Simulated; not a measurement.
# Be3Zn2Te5: a trial structure relaxed, part 2 of 4

The task: take a trial cell of Be3Zn2Te5 to zero force and stress.

DFT PBE, scalar-relativistic, plane waves, PAW. Earlier steps stand in the parts before.

**3. Coarse relaxation**

input.yaml

```yaml
crystal:
  lattice:
    - [1.99294149, 1.15062531, 16.27229915]
    - [-1.99294149, 1.15062531, 16.27229915]
    - [0.0, -2.30125062, 16.27229915]
  atoms:
    - { symbol: Be, position: [0.0, 0.0, 0.0] }
    - { symbol: Be, position: [0.2, 0.2, 0.2] }
    - { symbol: Be, position: [0.8, 0.8, 0.8] }
    - { symbol: Zn, position: [0.4, 0.4, 0.4] }
    - { symbol: Zn, position: [0.6, 0.6, 0.6] }
    - { symbol: Te, position: [0.7, 0.7, 0.7] }
    - { symbol: Te, position: [0.3, 0.3, 0.3] }
    - { symbol: Te, position: [0.9, 0.9, 0.9] }
    - { symbol: Te, position: [0.5, 0.5, 0.5] }
    - { symbol: Te, position: [0.1, 0.1, 0.1] }
basis:
  ecutwfc: 420
kpoints:
  mp_grid: { grid: [6, 6, 6] }
hamiltonian:
  xc: pbe
scf:
  occupations: { method: gaussian, width: 0.1 }
  lower_state_search: "off"
output:
  forces: true
  stress: true
  eigenvalues: true
relax:
  adjacent_minimum: "off"
  f_tol: 0.04
  max_steps: 70
  cell: { stress_tol: 0.4 }
```

Run with:

```console
> dft run input.yaml --threads 4 --pin off --max-ram 8192MiB --backend cpu --events-out ev --progress --plain --runs-dir out
```

The program printed:

```text
Warning: RAYON_NUM_THREADS=4 ignored (pool sized by the plan → 4); use --threads N
basis.fft_grid_basis auto: the FFT boxes are laid along the combinations [[1, 0, -1], [0, 1, -1], [0, 0, 1]] of the cell's own vectors, 3.986, 3.986 and 16.434 Å long. The dense box has 27×27×120 points. Along the cell's own vectors, as sized, it would have 120×120×120, 19.75 times as many. Of the 12 symmetry operations that the crystal satisfies within crystal.symmetry.tolerance (time reversal apart; of a slab, those that keep its plane) the dense box along the cell's own vectors carries 12, and the one as laid loses 8 of those. basis.fft_grid_basis: typed keeps the cell's own vectors: state it where this run's energies or levels are differenced outside the engine with another run's, or held beside a run that keeps those vectors.
Engine: dft, aarch64-unknown-linux-gnu
Pseudopotentials: kind: paw
Pseudopotential: Be, paw, valence charge 2, recommended cutoff 420 eV (normal), Be.paw
Pseudopotential: Zn, paw, valence charge 12, recommended cutoff 420 eV (normal), Zn.paw
Pseudopotential: Te, paw, valence charge 16, recommended cutoff 420 eV (normal), Te.paw
Functional definition: PBE
  parameter kappa = 0.804
  parameter beta = 0.06672455060314922
  exchange = pbe_x(kappa = kappa, mu = beta*pi^2/3)
  correlation = pbe_c(beta = beta)
Crystal: 10 atoms, lattice volume = 223.887 Å³
Basis set: ecut = 420 eV, 4405 PW (Γ), FFT grids on a1−a3, a2−a3, a3, exchange–correlation on 54×54×240 points (8 copies of the dense FFT grid, shifted against one another)
Bands: 66, of which v1, the nominal top of the filled ones, is band 55 counted from 1 (54 counted from 0)
Symmetry: 12 space group operations
Space group: R-3m (ITA 166), of the structure as read, at distance tolerance 6.1e-5 Å
k-points: 32 of 216
Non-local potential: Be, projectors of the file, l = 0: 2, l = 1: 2, l = 2: 1
Non-local potential: Zn, projectors of the file, l = 0: 2, l = 1: 2, l = 2: 3, l = 3: 1
Non-local potential: Te, projectors of the file, l = 0: 2, l = 1: 2, l = 2: 2, l = 3: 2
PAW form: soft (Blöchl's): semilocal exchange-correlation on the pseudo side does not see the compensation charge
PAW one-centre angular grid: Be, 110 points (default); XC on 64 Gauss nodes
PAW one-centre angular grid: Zn, 590 points (default); XC on 64 Gauss nodes
PAW one-centre angular grid: Te, 590 points (default); XC on 64 Gauss nodes
Initial density: superposition of atomic densities (neutral atoms: chi_scale 0, normalization atom), corrected by the library's trained network
Initial wavefunctions: pseudopotential atomic-orbital guess
Functional: x = pbe(κ = 0.804, μ = 0.2195149727645171), c = pbe(β = 0.06672455060314922)
SCF iter   1: F=—  HF=-41815.314227 eV  |F-HF|=—  |Δ(HF+E_count)|=         —  Δρ=2.14e-3  dr2=2.21e-2  ethr=1.77e-3  ⟨swp⟩=10.0  Hψ=9978  notcnv=0  defer=8
preconditioner: auto → Kerker (q_TF=auto, 2.424 Å⁻¹)  [metal: Δε(μ)=0.010 eV  Ē_g=8.725 eV  σ=0.100 eV  W_gap=0.06  n_scr=60 (ndim 8)  ℏωp=19.2 eV  f_vac=0.000  D(μ)=4.34/eV (n_scr^D=20)]
SCF iter   2: F=—  HF=-41815.311589 eV  |F-HF|=—  |Δ(HF+E_count)|=   2.64e-3  Δρ=1.30e-3  dr2=9.33e-3  ethr=2.01e-5  ⟨swp⟩=2.2  Hψ=3289  notcnv=0  defer=10
SCF iter   3: F=—  HF=-41815.310648 eV  |F-HF|=—  |Δ(HF+E_count)|=   9.41e-4  Δρ=3.54e-4  dr2=8.30e-4  ethr=8.48e-6  ⟨swp⟩=2.0  Hψ=2942  notcnv=0  defer=10
SCF iter   4: F=—  HF=-41815.310404 eV  |F-HF|=—  |Δ(HF+E_count)|=   2.44e-4  Δρ=2.04e-4  dr2=3.94e-4  ethr=7.54e-7  ⟨swp⟩=2.6  Hψ=3876  notcnv=0  defer=10
SCF iter   5: F=—  HF=-41815.310419 eV  |F-HF|=—  |Δ(HF+E_count)|=   1.50e-5  Δρ=1.86e-4  dr2=1.18e-4  ethr=3.58e-7  ⟨swp⟩=2.0  Hψ=2766  notcnv=0  defer=10
SCF iter   6: F=—  HF=-41815.310383 eV  |F-HF|=—  |Δ(HF+E_count)|=   3.59e-5  Δρ=6.85e-5  dr2=3.61e-5  ethr=1.07e-7  ⟨swp⟩=2.0  Hψ=2435  notcnv=0  defer=10
SCF iter   7: F=—  HF=-41815.310323 eV  |F-HF|=—  |Δ(HF+E_count)|=   6.00e-5  Δρ=2.04e-5  dr2=5.29e-6  ethr=3.28e-8  ⟨swp⟩=2.0  Hψ=2524  notcnv=0  defer=10
SCF iter   8: F=—  HF=-41815.310323 eV  |F-HF|=—  |Δ(HF+E_count)|=   1.35e-7  Δρ=5.71e-6  dr2=3.33e-7  ethr=4.81e-9  ⟨swp⟩=2.0  Hψ=2333  notcnv=0  defer=10
SCF iter   9: F=-41815.310323 eV  HF=-41815.310323 eV  |F-HF|=5.75e-9  |Δ(HF+E_count)|=   2.74e-8  Δρ=2.11e-6  dr2=2.06e-8  ethr=9.09e-11  ⟨swp⟩=10.4  Hψ=9019  notcnv=0
SCF 1 converged in 9 iterations: F = -41815.310323 eV  dr2 = 2.06e-8
relax step   1: F+E_penalty+E_count = -41815.31032304 eV  Δ(F+E_penalty+E_count) = +0.000e0 eV  max|allowed force component| = 1.036e0 eV/Å  Δτ_max = 0.0000 Å  P = -2.665 GPa  Ω = 223.887 Å³  (9 SCF iters, dr2 threshold 1.00e-7 eV, accepted)
Crystal: 10 atoms, lattice volume = 210.432 Å³
Basis set: ecut = 420 eV, 4175 PW (Γ), FFT grids on a1−a3, a2−a3, a3, exchange–correlation on 54×54×240 points (8 copies of the dense FFT grid, shifted against one another)
Initial density: handed on by an earlier stage of this run
Initial wavefunctions: those handed on with the density
iter 1 solved again at ethr=3.45e-4 eV; its pass at ethr=3.10e-3 eV (dr2=3.80e-1 eV) is discarded
SCF iter   1: F=—  HF=-41815.858776 eV  |F-HF|=—  |Δ(HF+E_count)|=         —  Δρ=8.50e-3  dr2=3.87e-1  ethr=3.45e-4  ⟨swp⟩=1.6  Hψ=10408  notcnv=0
preconditioner: auto → Kerker (q_TF=auto, 2.449 Å⁻¹)  [metal: Δε(μ)=0.018 eV  Ē_g=8.951 eV  σ=0.100 eV  W_gap=0.10  n_scr=60 (ndim 8)  ℏωp=19.8 eV  f_vac=0.000  D(μ)=5.74/eV (n_scr^D=46)]
SCF iter   2: F=—  HF=-41815.804106 eV  |F-HF|=—  |Δ(HF+E_count)|=   5.47e-2  Δρ=4.78e-3  dr2=1.31e-1  ethr=3.45e-4  ⟨swp⟩=1.8  Hψ=2195  notcnv=0
SCF iter   3: F=—  HF=-41815.785412 eV  |F-HF|=—  |Δ(HF+E_count)|=   1.87e-2  Δρ=2.33e-3  dr2=1.05e-2  ethr=1.19e-4  ⟨swp⟩=2.1  Hψ=3239  notcnv=0
SCF iter   4: F=—  HF=-41815.780432 eV  |F-HF|=—  |Δ(HF+E_count)|=   4.98e-3  Δρ=7.75e-4  dr2=2.30e-3  ethr=9.56e-6  ⟨swp⟩=2.0  Hψ=3003  notcnv=0
SCF iter   5: F=—  HF=-41815.780103 eV  |F-HF|=—  |Δ(HF+E_count)|=   3.29e-4  Δρ=2.15e-4  dr2=3.56e-4  ethr=2.09e-6  ⟨swp⟩=2.0  Hψ=2829  notcnv=0
SCF iter   6: F=—  HF=-41815.780098 eV  |F-HF|=—  |Δ(HF+E_count)|=   5.31e-6  Δρ=9.28e-5  dr2=1.12e-4  ethr=3.24e-7  ⟨swp⟩=2.3  Hψ=2812  notcnv=0
SCF iter   7: F=—  HF=-41815.780096 eV  |F-HF|=—  |Δ(HF+E_count)|=   1.71e-6  Δρ=2.93e-5  dr2=6.60e-6  ethr=1.02e-7  ⟨swp⟩=1.9  Hψ=2139  notcnv=0
SCF iter   8: F=-41815.780095 eV  HF=-41815.780095 eV  |F-HF|=6.69e-7  |Δ(HF+E_count)|=   4.77e-7  Δρ=1.12e-5  dr2=9.79e-7  ethr=9.09e-10  ⟨swp⟩=8.3  Hψ=10051  notcnv=0
SCF 2 converged in 8 iterations: F = -41815.780095 eV  dr2 = 9.79e-7
relax step   2: F+E_penalty+E_count = -41815.78009466 eV  Δ(F+E_penalty+E_count) = -4.698e-1 eV  max|allowed force component| = 3.942e-1 eV/Å  Δτ_max = 0.1949 Å  P = +0.367 GPa  Ω = 210.432 Å³  energy of the carried Pulay correction = +3.397e-3 eV  (8 SCF iters, dr2 threshold 1.00e-6 eV, accepted)
Crystal: 10 atoms, lattice volume = 210.652 Å³
Basis set: ecut = 420 eV, 4159 PW (Γ), FFT grids on a1−a3, a2−a3, a3, exchange–correlation on 54×54×240 points (8 copies of the dense FFT grid, shifted against one another)
iter 1 solved again at ethr=6.18e-5 eV; its pass at ethr=3.10e-3 eV (dr2=6.79e-2 eV) is discarded
SCF iter   1: F=—  HF=-41815.817929 eV  |F-HF|=—  |Δ(HF+E_count)|=         —  Δρ=4.36e-3  dr2=6.63e-2  ethr=6.18e-5  ⟨swp⟩=1.8  Hψ=11364  notcnv=0
preconditioner: auto → Kerker (q_TF=auto, 2.448 Å⁻¹)  [metal: Δε(μ)=0.021 eV  Ē_g=8.975 eV  σ=0.100 eV  W_gap=0.12  n_scr=60 (ndim 8)  ℏωp=19.8 eV  f_vac=0.000  D(μ)=5.73/eV (n_scr^D=46)]
SCF iter   2: F=—  HF=-41815.812582 eV  |F-HF|=—  |Δ(HF+E_count)|=   5.35e-3  Δρ=2.33e-3  dr2=2.26e-2  ethr=6.03e-5  ⟨swp⟩=1.0  Hψ=2112  notcnv=0
SCF iter   3: F=—  HF=-41815.811264 eV  |F-HF|=—  |Δ(HF+E_count)|=   1.32e-3  Δρ=6.02e-4  dr2=8.13e-4  ethr=2.06e-5  ⟨swp⟩=2.0  Hψ=2432  notcnv=0
SCF iter   4: F=—  HF=-41815.811021 eV  |F-HF|=—  |Δ(HF+E_count)|=   2.43e-4  Δρ=3.13e-4  dr2=2.56e-4  ethr=7.39e-7  ⟨swp⟩=2.0  Hψ=2900  notcnv=0
SCF iter   5: F=—  HF=-41815.810963 eV  |F-HF|=—  |Δ(HF+E_count)|=   5.83e-5  Δρ=6.92e-5  dr2=1.69e-5  ethr=2.33e-7  ⟨swp⟩=2.0  Hψ=2594  notcnv=0
SCF iter   6: F=—  HF=-41815.810962 eV  |F-HF|=—  |Δ(HF+E_count)|=   1.12e-6  Δρ=2.13e-5  dr2=3.71e-6  ethr=1.54e-8  ⟨swp⟩=2.0  Hψ=2865  notcnv=0
SCF iter   7: F=-41815.810962 eV  HF=-41815.810962 eV  |F-HF|=1.26e-7  |Δ(HF+E_count)|=   1.68e-7  Δρ=7.99e-6  dr2=3.96e-7  ethr=9.09e-10  ⟨swp⟩=8.0  Hψ=8881  notcnv=0
SCF 3 converged in 7 iterations: F = -41815.810962 eV  dr2 = 3.96e-7
relax step   3: F+E_penalty+E_count = -41815.81096201 eV  Δ(F+E_penalty+E_count) = -3.087e-2 eV  max|allowed force component| = 1.195e-1 eV/Å  Δτ_max = 0.0780 Å  P = +0.202 GPa  Ω = 210.652 Å³  energy of the carried Pulay correction = +3.340e-3 eV  (7 SCF iters, dr2 threshold 1.00e-6 eV, accepted)
[... 12 lines left out ...]
relax step   4: F+E_penalty+E_count = -41815.81928772 eV  Δ(F+E_penalty+E_count) = -8.326e-3 eV  max|allowed force component| = 6.194e-2 eV/Å  Δτ_max = 0.0310 Å  P = +0.057 GPa  Ω = 211.187 Å³  energy of the carried Pulay correction = +3.201e-3 eV  (7 SCF iters, dr2 threshold 8.93e-7 eV, accepted)
[... 12 lines left out ...]
relax step   5: F+E_penalty+E_count = -41815.82188928 eV  Δ(F+E_penalty+E_count) = -2.602e-3 eV  max|allowed force component| = 1.866e-2 eV/Å  Δτ_max = 0.0227 Å  P = -0.090 GPa  Ω = 211.862 Å³  energy of the carried Pulay correction = +3.026e-3 eV  (7 SCF iters, dr2 threshold 2.40e-7 eV, accepted)
Initial wavefunctions: pseudopotential atomic-orbital guess (no wavefunctions were taken with the density)
iter 1 solved again at ethr=8.38e-7 eV; its pass at ethr=3.10e-3 eV (dr2=9.22e-4 eV) is discarded
SCF iter   1: F=—  HF=-41815.819118 eV  |F-HF|=—  |Δ(HF+E_count)|=         —  Δρ=6.16e-5  dr2=1.90e-6  ethr=8.38e-7  ⟨swp⟩=3.2  Hψ=14738  notcnv=0
eigensolver tolerance schedule: the retry pair's looser diagonalisation over-reported the residual by 483.94 of it (diagonalisation noise at 0.15 of the residual, at the tolerance the schedule requests for it); recorded, not acted on — ethr = c·dr2/N_el stays at c = 1.0e-1
preconditioner: auto → Kerker (q_TF=auto, 2.446 Å⁻¹)  [metal: Δε(μ)=0.024 eV  Ē_g=8.953 eV  σ=0.100 eV  W_gap=0.14  n_scr=60 (ndim 8)  ℏωp=19.8 eV  f_vac=0.000  D(μ)=5.35/eV (n_scr^D=46)]
SCF iter   2: F=—  HF=-41815.819091 eV  |F-HF|=—  |Δ(HF+E_count)|=   2.72e-5  Δρ=7.94e-5  dr2=6.70e-6  ethr=1.73e-9  ⟨swp⟩=2.4  Hψ=4070  notcnv=0
SCF iter   3: F=—  HF=-41815.819091 eV  |F-HF|=—  |Δ(HF+E_count)|=   1.15e-7  Δρ=1.98e-5  dr2=4.11e-7  ethr=1.73e-9  ⟨swp⟩=2.0  Hψ=2900  notcnv=0
SCF iter   4: F=—  HF=-41815.819091 eV  |F-HF|=—  |Δ(HF+E_count)|=   4.15e-7  Δρ=3.59e-6  dr2=3.83e-8  ethr=3.73e-10  ⟨swp⟩=2.0  Hψ=2916  notcnv=0
SCF iter   5: F=—  HF=-41815.819091 eV  |F-HF|=—  |Δ(HF+E_count)|=   3.35e-8  Δρ=1.85e-6  dr2=1.01e-8  ethr=3.48e-11  ⟨swp⟩=2.0  Hψ=2649  notcnv=0
SCF iter   6: F=-41815.819091 eV  HF=-41815.819091 eV  |F-HF|=1.99e-9  |Δ(HF+E_count)|=   6.55e-9  Δρ=4.79e-7  dr2=2.98e-9  ethr=5.82e-12  ⟨swp⟩=6.3  Hψ=7984  notcnv=0
SCF 6 converged in 6 iterations: F = -41815.819091 eV  dr2 = 2.98e-9
relax step   6: F+E_penalty+E_count = -41815.81909073 eV  Δ(F+E_penalty+E_count) = +2.799e-3 eV  max|allowed force component| = 1.885e-2 eV/Å  Δτ_max = 0.0000 Å  P = -0.093 GPa  Ω = 211.862 Å³  stress off target by 9.52e-2 GPa  SCF on the basis re-selected at this cell (its energy is not comparable with the rows above)  (6 SCF iters)
basis re-selected at this cell: Δ(F+E_penalty+E_count) = +2.799e-3 eV, ΔP = -0.004 GPa vs the last step (what re-selecting the basis moved, of the pressure what is left beyond the Pulay correction that the steps carried, after the strain that the cell walked since its last selection, with what the two solves' SCF thresholds leave and, on support functions, any second-order correction that the steps lacked; it is no measure of the basis error at this ecutwfc). This SCF's stress stands 9.52e-2 GPa from its target on what of the cell is left free (relax.cell.stress_tol is 4.00e-1 GPa) and its largest allowed force component is 1.89e-2 eV/Å (relax.f_tol is 4.00e-2 eV/Å): within both
SCF converged after 6 iterations
Free energy (F): -41815.819091 eV
Harris-Foulkes:  -41815.819091 eV  (|F-HF|=1.99e-9)
Internal energy: -41815.792353 eV  (E = F + TS)
E sigma→0 (E₀):  -41815.805722 eV
Entropy (-TS):   -0.026738 eV (-2.674 meV/atom)
Fermi energy:    9.641809 eV
--- Per-component energies (eV) ---
  E_band       = -1112.342105
  E_kinetic    = 1217.932019
  E_local      = -9684.592225  (includes V_loc(G=0)·N_el)
  E_nonlocal   = -309.132239
  E_hartree    = 5523.923621
  E_xc         = -951.172086
  E_vxc        = -682.318421  (∫ρ·V_xc dr)
  E_paw        = -27148.165061  (= ΣΔE_a)
  E_vpaw       = -2702.076424  (= ΣTr[D̂ρ^β])
  E_aug_tail   = -0.001682  (compensation charges beyond the density's cutoff)
  E_ewald      = -10464.584700
  E_smearing   = -0.026738  (= −TS)
  E_closure    = 0.000000  (closes the sum)
  Σ components = -41815.819091   (vs F -41815.819091, Δ=0.00e0)
--- Forces (eV/Å), atoms counted from 1 ---
  atom   1  Be     0.00000000     0.00000000     0.00000000
  atom   2  Be     0.00000000    -0.00000000     0.00900239
  atom   3  Be    -0.00000000     0.00000000    -0.00900239
  atom   4  Zn    -0.00000000    -0.00000000    -0.00829502
  atom   5  Zn     0.00000000     0.00000000     0.00829502
  atom   6  Te    -0.00000000     0.00000000     0.00061942
  atom   7  Te     0.00000000    -0.00000000    -0.00061942
  atom   8  Te    -0.00000000     0.00000000    -0.01885193
  atom   9  Te     0.00000000     0.00000000     0.00000000
  atom  10  Te     0.00000000     0.00000000     0.01885193
  max |Σ_I F_I| component: 6.94e-18 eV/Å
--- Stress (GPa, compression-positive) ---
       -0.092507       0.000000      -0.000000
        0.000000      -0.092507      -0.000000
       -0.000000      -0.000000      -0.095219
  P = ⅓ Tr σ = -0.0934 GPa (-0.934 kbar)
--- Band table (eV; the first three rows and the last of 32) ---
  k-point 0: bands = ["-27.0021", "-27.0021", "-27.0021", "-27.0021", "-26.9980", "-26.9980", "-26.9959", "-26.9959", "-26.9958", "-26.9958", "-26.9801", "-26.9801", "-26.9801", "-26.9801", "-26.9787", "-26.9780", "-26.9755", "-26.9755", "-26.9717", "-26.9717", "-26.9461", "-26.9461", "-26.9299", "-26.9299", "-26.9264", "-3.2564", "-2.9408", "-2.7227", "-1.8509", "-1.6554", "2.4939", "2.5303", "2.5303", "2.5311", "2.5313", "2.5313", "2.6448", "2.6448", "2.6448", "2.6448", "3.6627", "3.7479", "6.4326", "6.5366", "9.3315", "9.3315", "9.3469", "9.3880", "9.3880", "9.4197", "9.4197", "9.4722", "9.4722", "9.4970", "9.4970", "11.5359", "12.6586", "12.6857", "12.6857", "12.7480", "12.9362", "13.0643", "13.0643", "13.3576", "14.2041", "14.2041"]
  k-point 1: bands = ["-27.0024", "-27.0024", "-27.0013", "-27.0013", "-26.9974", "-26.9973", "-26.9960", "-26.9959", "-26.9953", "-26.9951", "-26.9812", "-26.9807", "-26.9801", "-26.9788", "-26.9783", "-26.9771", "-26.9748", "-26.9740", "-26.9719", "-26.9710", "-26.9461", "-26.9446", "-26.9304", "-26.9300", "-26.9256", "-2.9733", "-2.6858", "-2.4497", "-1.6561", "-1.4405", "2.4830", "2.5222", "2.5400", "2.5418", "2.5509", "2.5779", "2.6308", "2.6331", "2.6508", "2.6512", "3.8718", "4.1015", "6.2077", "6.3835", "7.1874", "7.5480", "7.8859", "7.9678", "8.2443", "8.4034", "8.5617", "8.9248", "9.3526", "9.5258", "9.9175", "11.2512", "11.7812", "12.0072", "13.1801", "13.2026", "13.5724", "13.6363", "13.9249", "14.1887", "14.5378", "14.6107"]
  k-point 2: bands = ["-27.0032", "-27.0032", "-27.0005", "-27.0004", "-26.9976", "-26.9975", "-26.9945", "-26.9944", "-26.9933", "-26.9932", "-26.9825", "-26.9813", "-26.9808", "-26.9788", "-26.9773", "-26.9751", "-26.9738", "-26.9714", "-26.9711", "-26.9690", "-26.9463", "-26.9416", "-26.9315", "-26.9302", "-26.9237", "-2.2103", "-2.0179", "-1.7630", "-1.2307", "-1.0007", "2.4678", "2.5390", "2.5425", "2.5440", "2.5692", "2.5944", "2.6294", "2.6504", "2.6859", "2.6862", "4.2162", "4.2959", "4.5631", "5.2830", "5.6444", "5.7277", "5.8030", "7.3470", "7.4141", "7.4901", "8.2324", "8.5190", "8.8620", "8.9077", "9.4587", "9.6939", "9.9838", "11.2136", "11.8185", "12.8899", "13.0027", "13.0458", "13.7267", "14.2498", "14.3453", "14.6920"]
  k-point 31: bands = ["-27.0021", "-27.0021", "-27.0021", "-27.0021", "-26.9980", "-26.9980", "-26.9959", "-26.9959", "-26.9958", "-26.9958", "-26.9801", "-26.9801", "-26.9801", "-26.9801", "-26.9787", "-26.9780", "-26.9754", "-26.9754", "-26.9717", "-26.9717", "-26.9461", "-26.9461", "-26.9299", "-26.9299", "-26.9264", "-3.1639", "-3.1424", "-2.4915", "-2.1176", "-1.5025", "2.4549", "2.5303", "2.5303", "2.5312", "2.5312", "2.5458", "2.6448", "2.6448", "2.6448", "2.6448", "3.2737", "4.8429", "4.9245", "8.1387", "8.3138", "9.3423", "9.3423", "9.3738", "9.3738", "9.4204", "9.4204", "9.4599", "9.4599", "9.5126", "9.5126", "12.2579", "12.4813", "12.6028", "12.6028", "12.6378", "12.9262", "13.1227", "13.2906", "13.2906", "13.9166", "13.9166"]
--- Relaxed structure (5 steps of the walk, 5 accepted, 1 SCFs on fresh bases) ---
  F+E_penalty+E_count = -41815.81909073 eV   max|allowed force component| = 1.885e-2 eV/Å   (the final SCF, on the basis selected at the relaxed cell)
  cell:  # Å, volume = 211.8624 Å³
    - [1.9424908079160896, 1.1214975908487244, 16.208591721961245]
    - [-1.9424908079160896, 1.1214975908487244, 16.208591721961245]
    - [1.0642166358397016e-32, -2.2429951816974487, 16.208591721961245]
  atoms:
    - { symbol: Be, position: [4.2642369341566315e-20, 4.264236934156211e-20, 4.264236934156427e-20] }
    - { symbol: Be, position: [0.19995983011712082, 0.19995983011712082, 0.19995983011712082] }
    - { symbol: Be, position: [0.8000401698828792, 0.8000401698828792, 0.8000401698828792] }
    - { symbol: Zn, position: [0.4003305485312283, 0.4003305485312283, 0.4003305485312283] }
    - { symbol: Zn, position: [0.5996694514687715, 0.5996694514687715, 0.5996694514687715] }
    - { symbol: Te, position: [0.6971754269604096, 0.6971754269604096, 0.6971754269604096] }
    - { symbol: Te, position: [0.30282457303959, 0.30282457303959, 0.30282457303959] }
    - { symbol: Te, position: [0.8951591972299069, 0.8951591972299069, 0.8951591972299069] }
    - { symbol: Te, position: [0.49999999999999994, 0.49999999999999994, 0.49999999999999994] }
    - { symbol: Te, position: [0.10484080277009303, 0.10484080277009303, 0.10484080277009301] }
```

Run time: 89 s. Hardware: 4 threads of Arm Neoverse N1, shared host; peak memory 0.89 GiB.

Step by step:

| step | E - E(step 1) (eV/cell) | largest force component (eV/Å) | pressure (GPa) | volume (Å³) |
| --- | --- | --- | --- | --- |
| 1 | 0.0000 | 1.0362 | -2.67 | 223.89 |
| 2 | -0.4698 | 0.3942 | 0.37 | 210.43 |
| 3 | -0.5006 | 0.1195 | 0.20 | 210.65 |
| 4 | -0.5090 | 0.0619 | 0.06 | 211.19 |
| 5 | -0.5116 | 0.0187 | -0.09 | 211.86 |
| 6 | -0.5088 | 0.0189 | -0.09 | 211.86 |

Step 1 is the start. Step 6 repeats the geometry before it on a plane-wave basis chosen anew for that cell, so its energy need not be comparable with the rows above.

Lengths and angles in the start's conventional setting:

|  | before | after | change |
| --- | --- | --- | --- |
| a (Å) | 3.986 | 3.885 | -2.5 % |
| b (Å) | 3.986 | 3.885 | -2.5 % |
| c (Å) | 48.817 | 48.626 | -0.4 % |
| volume (Å³/atom) | 22.39 | 21.19 | -5.4 % |
| shortest distance (Å) | 2.818 | 2.637 | -6.4 % |
| space group (0.01 Å) | R-3m | R-3m | same |

The run keeps the 12 symmetry operations of the start, so it could not have lowered the symmetry.

[end of part 2 of 4]
